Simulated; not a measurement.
**Ti3Te2Se2: one candidate of a structure search**

Aim: relax a trial structure of Ti3Te2Se2 and see where it ends.

Program: an electronic-structure code. Level of theory: DFT PBE, scalar-relativistic, plane waves, PAW. These are calculated values, not measurements.

## (1) The structure to begin with

The structure is tetragonal, space group P4/mmm (No. 123). The conventional cell has a = 4.117 Å, b = 4.117 Å, c = 9.855 Å, α = 90.00°, β = 90.00°, γ = 90.00°. Around Ti (site symmetry 4mm) lie 1 Se at 1.89 Å. Around Ti (site symmetry 4/mmm) lie 4 Se at 2.91 Å. Te (site symmetry mmm) has 2 Se at 2.06 Å and 4 Ti at 2.80 Å as nearest neighbours. Se (site symmetry 4/mmm) is surrounded by 6 Ti at 2.91 to 3.04 Å. Around Se (site symmetry 4/mmm) lie 2 Ti at 1.89 Å and 4 Te at 2.06 Å.

Structure file:

```cif
data_structure
_symmetry_space_group_name_H-M 'P 1'
_symmetry_Int_Tables_number 1
_cell_length_a 4.1165
_cell_length_b 4.1165
_cell_length_c 9.8552
_cell_angle_alpha 90.000
_cell_angle_beta 90.000
_cell_angle_gamma 90.000
_cell_volume 167.01
loop_
_atom_site_label
_atom_site_type_symbol
_atom_site_fract_x
_atom_site_fract_y
_atom_site_fract_z
_atom_site_occupancy
Ti1 Ti 0.00000 0.00000 0.19189 1
Ti2 Ti 0.00000 0.00000 0.80811 1
Ti3 Ti 0.50000 0.50000 0.50000 1
Te1 Te 0.50000 0.00000 0.00000 1
Te2 Te 0.00000 0.50000 0.00000 1
Se1 Se 0.00000 0.00000 0.50000 1
Se2 Se 0.00000 0.00000 0.00000 1
```

Recipe of the guess: random cell by space group and Wyckoff sites (P4/mmm, No. 123). Its size is a rough estimate.

## (2) A first look at the guess

Input file input.yaml:

```yaml
crystal:
  lattice:
    - [4.11654325, 0.0, 0.0]
    - [0.0, 4.11654325, 0.0]
    - [0.0, 0.0, 9.85520466]
  atoms:
    - { symbol: Ti, position: [0.0, 0.0, 0.19188857], spin: 1.0 }
    - { symbol: Ti, position: [0.0, 0.0, 0.80811143], spin: 1.0 }
    - { symbol: Ti, position: [0.5, 0.5, 0.5], spin: 1.0 }
    - { symbol: Te, position: [0.5, 0.0, 0.0] }
    - { symbol: Te, position: [0.0, 0.5, 0.0] }
    - { symbol: Se, position: [0.0, 0.0, 0.5] }
    - { symbol: Se, position: [0.0, 0.0, 0.0] }
basis:
  ecutwfc: 420
kpoints:
  mp_grid: { grid: [4, 4, 2] }
hamiltonian:
  xc: pbe
scf:
  occupations: { method: gaussian, width: 0.1 }
  lower_state_search: "off"
output:
  forces: true
  stress: true
  eigenvalues: true
  populations: true
magnetization:
  spin_polarized: true
```

The run is started by

```
$ dft run input.yaml --threads 1 --pin off --max-ram 2560MiB --backend cpu --events-out ev --progress --plain --runs-dir out
```

Output (excerpt; [...] marks lines left out):

```text
[...]
SCF converged after 28 iterations
an eigenvalue changed by more than its tolerance at an iteration that met the thresholds in force, so the SCF went on 2 times, its first undamped step at iteration 26: the last check found none over its tolerance
Magnetization: 1.5120 μB (50.7560 up, 49.2440 down)
Absolute magnetization: 2.5010 μB (∫|ρ↑−ρ↓|, with the PAW one-centre terms)
Spin contamination: 0.4387 ħ² per cell (⟨S²⟩ above its minimum at these occupations)
[...]
Free energy (F): -32369.520752 eV
[...]
E sigma→0 (E₀):  -32369.500043 eV
Entropy (-TS):   -0.041416 eV (-5.917 meV/atom)
Fermi energy:    11.196535 eV
[...]
--- Forces (eV/Å), atoms counted from 1 ---
[...]
  atom   5  Te     0.00000000     0.00000000     0.00000000
  atom   6  Se    -0.00000000     0.00000000     0.00000000
  atom   7  Se     0.00000000     0.00000000     0.00000000
[...]
--- Stress (GPa, compression-positive) ---
       72.264398       0.000000       0.000000
        0.000000      72.264398       0.000000
        0.000000       0.000000      42.121569
  P = ⅓ Tr σ = 62.2168 GPa (622.168 kbar)
--- Band table (eV; the first three rows and the last of 24) ---
[...]
--- Löwdin populations: 7 sites ---
  site symbol       q [e]    m [muB]
     0     Ti     11.9496    -0.1625
     1     Ti     11.9496    -0.1625
     2     Ti     11.4123     2.0212
     3     Te     15.6269    -0.0599
     4     Te     15.6269    -0.0599
     5     Se     16.6611    -0.0947
     6     Se     15.4318     0.0168
  spilling = 0.013418 (of n_electrons = 100.000000)
```

Run time: 64 s. Hardware: 1 thread of Intel Xeon at 2.70GHz, shared host; peak memory 0.63 GiB.

By site:

| atom | moment in the atom's sphere (μB) | Löwdin electrons |
| --- | --- | --- |
| Ti1 | -0.07 | 11.95 |
| Ti2 | -0.07 | 11.95 |
| Ti3 | 1.55 | 11.41 |
| Te4 | -0.01 | 15.63 |
| Te5 | -0.01 | 15.63 |
| Se6 | -0.06 | 16.66 |
| Se7 | 0.01 | 15.43 |

The Löwdin counts miss 1.34 of the 100 electrons, which the atomic orbitals do not span, so they are no charges.

Read-out: pressure 62.2 GPa, largest force 13.96 eV/Å, gap on this mesh none (metal). A cheap, loose relaxation comes first.

[end of part 1 of 3]
